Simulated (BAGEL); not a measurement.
# CH4BFSe (SMILES C[Se]BF) at HF/3-21G (density fitting with qzvpp-jkfit)

Aim: the energy change on altering one bond length of CH4BFSe at HF/3-21G (density fitting with qzvpp-jkfit), from 2 runs. 

The results are computed with BAGEL 1.2.2.

4 further runs of the same task are left out: 2 that didn't finish, 2 set aside as unsound or not needed. Runs told in other sessions of the task aren't counted.

### Step 1. The system as given

CH4BFSe: 8 atoms, total charge 0, spin state singlet. SMILES: `C[Se]BF`. The shape is that of a PBE0-D4/def2-TZVP optimisation. This is one conformer, not always the lowest.

Bond lengths: C1–Se2 1.951 Å, Se2–B3 1.922 Å, B3–F4 1.322 Å, C1–H5 1.088 Å, C1–H6 1.088 Å, C1–H7 1.088 Å, B3–H8 1.198 Å. Angles: C1–Se2–B3 98.6°, Se2–B3–F4 119.1°, Se2–C1–H5 109.1°, Se2–C1–H6 108.7°, Se2–C1–H7 108.8°, Se2–B3–H8 121.2°, F4–B3–H8 119.7°, H5–C1–H6 110.1°, H5–C1–H7 110.1°, H6–C1–H7 110.1°.

### Step 2. The energy at HF/3-21G (density fitting with qzvpp-jkfit)

Contents of input.json:

```json
{ "bagel" : [

{
  "title" : "molecule",
  "basis" : "3-21g",
  "df_basis" : "qzvpp-jkfit",
  "angstrom" : true,
  "geometry" : [
    { "atom" : "C", "xyz" : [      -0.616800,       1.012200,      -0.552300 ] },
    { "atom" : "Se", "xyz" : [       0.736900,       0.681100,       0.812600 ] },
    { "atom" : "B", "xyz" : [       0.806100,      -1.235400,       0.688400 ] },
    { "atom" : "F", "xyz" : [       1.634200,      -1.902200,       1.474400 ] },
    { "atom" : "H", "xyz" : [      -0.942100,       0.061000,      -0.968400 ] },
    { "atom" : "H", "xyz" : [      -1.457800,       1.525900,      -0.092200 ] },
    { "atom" : "H", "xyz" : [      -0.182300,       1.632700,      -1.332700 ] },
    { "atom" : "H", "xyz" : [       0.114100,      -1.832300,      -0.085600 ] }
  ]
},

{ "title" : "hf" },

{ "title" : "print", "file" : "orbitals.molden", "orbitals" : true }

]}
```

On the command line:

```
$ BAGEL_NUM_THREADS=1 BAGEL input.json > input.out
```

What it wrote:

```text
* using 1 threads per process

  ===============================================================
  ===============================================================

  *** Geometry ***

  { "atom" : "C", "xyz" : [     -1.165583,      1.912781,     -1.043696 ] },
  { "atom" : "Se", "xyz" : [      1.392539,      1.287092,      1.535591 ] },
  { "atom" : "B", "xyz" : [      1.523308,     -2.334568,      1.300887 ] },
  { "atom" : "F", "xyz" : [      3.088190,     -3.594637,      2.786212 ] },
  { "atom" : "H", "xyz" : [     -1.780311,      0.115273,     -1.830011 ] },
  { "atom" : "H", "xyz" : [     -2.754843,      2.883533,     -0.174233 ] },
  { "atom" : "H", "xyz" : [     -0.344497,      3.085356,     -2.518438 ] },
  { "atom" : "H", "xyz" : [      0.215618,     -3.462545,     -0.161761 ] },

  Number of auxiliary basis functions:      565

  Since a DF basis is specified, we compute 2- and 3-index integrals:
    o Being stored without compression. Storage requirement is 0.015 GB

  Number of basis functions:       57
  Number of electrons      :       58

    * METHOD: MOLECULE                             0.22

  *** RHF ***

  === Nuclear Repulsion ===
   239.0582970931

      * DIIS with orbital gradients will be used.

  === RHF iteration (3-21g) ===
      0      -2551.88279683          0.01849145           0.06
      1      -2551.95290005          0.01056901           0.05
      2      -2551.97574101          0.00129335           0.05
      3      -2551.97649670          0.00022507           0.06
      4      -2551.97652583          0.00008110           0.05
      5      -2551.97653069          0.00001880           0.05
      6      -2551.97653109          0.00000659           0.05
      7      -2551.97653114          0.00000224           0.05
      8      -2551.97653115          0.00000051           0.05
      9      -2551.97653115          0.00000015           0.05
     10      -2551.97653115          0.00000007           0.05
     11      -2551.97653115          0.00000002           0.05
     12      -2551.97653115          0.00000001           0.05
    * SCF iteration converged.

    * Permanent dipole moment:
           (    0.645934,    -0.147841,     0.651628) a.u.

    * METHOD: HF                                   0.86

    * METHOD: PRINT                                0.01

  ===============================================================
```

Run time: 1.2 s. Hardware: 1 thread of Arm Neoverse V2, shared host; peak memory 0.1 GiB.

### Step 3. The distorted shape, same level

Contents of calc.json:

```json
{ "bagel" : [

{
  "title" : "molecule",
  "basis" : "3-21g",
  "df_basis" : "qzvpp-jkfit",
  "angstrom" : true,
  "geometry" : [
    { "atom" : "C", "xyz" : [   -1.022937,    1.111537,   -0.961797 ] },
    { "atom" : "Se", "xyz" : [    0.736900,    0.681100,    0.812600 ] },
    { "atom" : "B", "xyz" : [    0.806100,   -1.235400,    0.688400 ] },
    { "atom" : "F", "xyz" : [    1.634200,   -1.902200,    1.474400 ] },
    { "atom" : "H", "xyz" : [   -1.348237,    0.160337,   -1.377897 ] },
    { "atom" : "H", "xyz" : [   -1.863937,    1.625237,   -0.501697 ] },
    { "atom" : "H", "xyz" : [   -0.588437,    1.732037,   -1.742197 ] },
    { "atom" : "H", "xyz" : [    0.114100,   -1.832300,   -0.085600 ] }
  ]
},
{
  "title" : "hf"
},
{
  "title" : "print",
  "file" : "orbitals.molden",
  "orbitals" : true
}

]}
```

On the command line:

```
$ BAGEL_NUM_THREADS=1 BAGEL calc.json > calc.out
```

What it wrote:

```text
* using 1 threads per process

  ===============================================================
  ===============================================================

  *** Geometry ***

  { "atom" : "C", "xyz" : [     -1.933071,      2.100501,     -1.817533 ] },
  { "atom" : "Se", "xyz" : [      1.392539,      1.287092,      1.535591 ] },
  { "atom" : "B", "xyz" : [      1.523308,     -2.334568,      1.300887 ] },
  { "atom" : "F", "xyz" : [      3.088190,     -3.594637,      2.786212 ] },
  { "atom" : "H", "xyz" : [     -2.547799,      0.302993,     -2.603848 ] },
  { "atom" : "H", "xyz" : [     -3.522330,      3.071253,     -0.948070 ] },
  { "atom" : "H", "xyz" : [     -1.111985,      3.273076,     -3.292275 ] },
  { "atom" : "H", "xyz" : [      0.215618,     -3.462545,     -0.161761 ] },

  Number of auxiliary basis functions:      565

  Since a DF basis is specified, we compute 2- and 3-index integrals:
    o Being stored without compression. Storage requirement is 0.015 GB

  Number of basis functions:       57
  Number of electrons      :       58

    * METHOD: MOLECULE                             0.22

  *** RHF ***

  === Nuclear Repulsion ===
   220.2423114768

      * DIIS with orbital gradients will be used.

  === RHF iteration (3-21g) ===
      0      -2551.83021671          0.01835983           0.06
      1      -2551.89968268          0.01055989           0.05
      2      -2551.92259638          0.00133462           0.05
      3      -2551.92342007          0.00019412           0.05
      4      -2551.92345220          0.00007582           0.05
      5      -2551.92345795          0.00001893           0.05
      6      -2551.92345841          0.00000535           0.05
      7      -2551.92345845          0.00000146           0.05
      8      -2551.92345845          0.00000053           0.05
      9      -2551.92345845          0.00000013           0.05
     10      -2551.92345845          0.00000006           0.05
     11      -2551.92345845          0.00000002           0.05
     12      -2551.92345845          0.00000001           0.05
    * SCF iteration converged.

    * Permanent dipole moment:
           (    0.905105,    -0.229365,     0.911177) a.u.

    * METHOD: HF                                   0.85

    * METHOD: PRINT                                0.01

  ===============================================================
```

Wall time 1.2 s (1 thread of Arm Neoverse V2, shared host); peak memory 0.1 GiB.

### Step 4. Results

Level: HF/3-21G (density fitting with qzvpp-jkfit).

| quantity | value |
| --- | --- |
| first shape: total energy | -2551.97653 Eh |
| first shape: dipole moment | 2.36 D |
| first shape: HOMO energy | -9.61 eV |
| first shape: LUMO energy | 3.33 eV |
| first shape: HOMO–LUMO gap | 12.95 eV |
| distorted shape: total energy | -2551.92346 Eh |
| distorted shape: dipole moment | 3.32 D |
| distorted shape: HOMO energy | -9.62 eV |
| distorted shape: LUMO energy | 1.45 eV |
| distorted shape: HOMO–LUMO gap | 11.07 eV |
| energy change with the C1–Se2 bond stretched from 1.951 to 2.536 Å | 1.444 eV |

**Reading.** With the C1–Se2 bond stretched from 1.951 to 2.536 Å the energy rises by 1.44 eV (139 kJ/mol). The first shape isn't relaxed at this level, so the change isn't measured from a minimum.
